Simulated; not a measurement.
# Si: a trial structure relaxed

Aim: relax a trial structure of Si and see where it ends.

Computed with an electronic-structure code (DFT PBE, scalar-relativistic, plane waves, PAW, unless a step's input says otherwise).

## (1) Starting point

The structure is trigonal, space group R-3 (No. 148). The conventional cell has a = 5.877 Å, b = 5.877 Å, c = 11.135 Å, α = 90.00°, β = 90.00°, γ = 120.00°. Si (site symmetry 1) has 4 Si at 2.19 to 2.24 Å as nearest neighbours. Si (site symmetry -3) has 6 Si at 2.24 Å as nearest neighbours.

Coordinates:

```xyz
7
Lattice="2.9383 1.6964 3.7116 -2.9383 1.6964 3.7116 0.0000 -3.3929 3.7116" Properties=species:S:1:pos:R:3 pbc="T T T"
Si    0.8098   -1.8159    5.0812
Si    1.1677    1.6093    5.0812
Si   -1.9775    0.2066    5.0812
Si   -0.8098    1.8159    6.0536
Si   -1.1677   -1.6093    6.0536
Si    1.9775   -0.2066    6.0536
Si    0.0000    0.0000    0.0000
```

The cell is invented: 4-, 6-connected net of one element (R-3, No. 148). The dimensions are guesses.

## (2) A first look at the guess

input.yaml

```yaml
crystal:
  lattice:
    - [2.93831449, 1.69643666, 3.71157681]
    - [-2.93831449, 1.69643666, 3.71157681]
    - [0.0, -3.39287332, 3.71157681]
  atoms:
    - { symbol: Si, position: [0.4157399, 0.14013048, 0.81313237] }
    - { symbol: Si, position: [0.81313237, 0.4157399, 0.14013048] }
    - { symbol: Si, position: [0.14013048, 0.81313237, 0.4157399] }
    - { symbol: Si, position: [0.5842601, 0.85986952, 0.18686763] }
    - { symbol: Si, position: [0.18686763, 0.5842601, 0.85986952] }
    - { symbol: Si, position: [0.85986952, 0.18686763, 0.5842601] }
    - { symbol: Si, position: [0.0, 0.0, 0.0] }
basis:
  ecutwfc: 420
kpoints:
  mp_grid: { grid: [6, 6, 6] }
hamiltonian:
  xc: pbe
scf:
  occupations: { method: gaussian, width: 0.1 }
  lower_state_search: "off"
output:
  forces: true
  stress: true
  eigenvalues: true
```

Launch:

```console
$ dft run input.yaml --threads 1 --pin off --max-ram 2560MiB --backend cpu --events-out ev --progress --plain --runs-dir out
```

What it wrote (excerpt; [...] marks lines left out):

```text
Warning: RAYON_NUM_THREADS=1 ignored (pool sized by the plan → 1); use --threads N
[...]
Pseudopotentials: kind: paw
Pseudopotential: Si, paw, valence charge 4, recommended cutoff 420 eV (normal), Si.paw
Functional definition: PBE
[...]
Crystal: 7 atoms, lattice volume = 111.006 Å³
Basis set: ecut = 420 eV, 2173 PW (Γ), exchange–correlation on 72×72×72 points (8 copies of the dense FFT grid, shifted against one another)
Bands: 21, of which v1, the nominal top of the filled ones, is band 14 counted from 1 (13 counted from 0)
Symmetry: 6 space group operations
Space group: R-3 (ITA 148), of the structure as read, at distance tolerance 4.8e-5 Å
k-points: 40 of 216
[...]
  atom   2  Si    -1.53593076    -0.50151393    -0.82201040
  atom   3  Si     1.20228919    -1.07939809    -0.82201040
  atom   4  Si    -0.33364157    -1.58091202     0.82201040
  atom   5  Si     1.53593076     0.50151393     0.82201040
  atom   6  Si    -1.20228919     1.07939809     0.82201040
  atom   7  Si    -0.00000000     0.00000000     0.00000000
[...]
--- Stress (GPa, compression-positive) ---
       36.823903      -0.000000       0.000000
        0.000000      36.823903      -0.000000
        0.000000      -0.000000      26.913613
  P = ⅓ Tr σ = 33.5205 GPa (335.205 kbar)
--- Band table (eV; the first three rows and the last of 40) ---
  k-point 0: bands = ["-5.4746", "0.4607", "0.4607", "0.7025", "0.7025", "1.2777", "1.4082", "4.3498", "4.3498", "5.0255", "6.1241", "6.5441", "6.5441", "8.9198", "9.1473", "9.1473", "9.8318", "11.6842", "11.6842", "12.5584", "15.5226"]
[...]
```

Run time: 5.6 s. Hardware: 1 thread of Arm Neoverse V2, shared host; peak memory 0.36 GiB.

Read-out: pressure 33.5 GPa, largest force 1.81 eV/Å, gap on this mesh none (metal). A guess like this is first relaxed loosely on the coarse mesh.

(Part 1 of 3 ends here.)
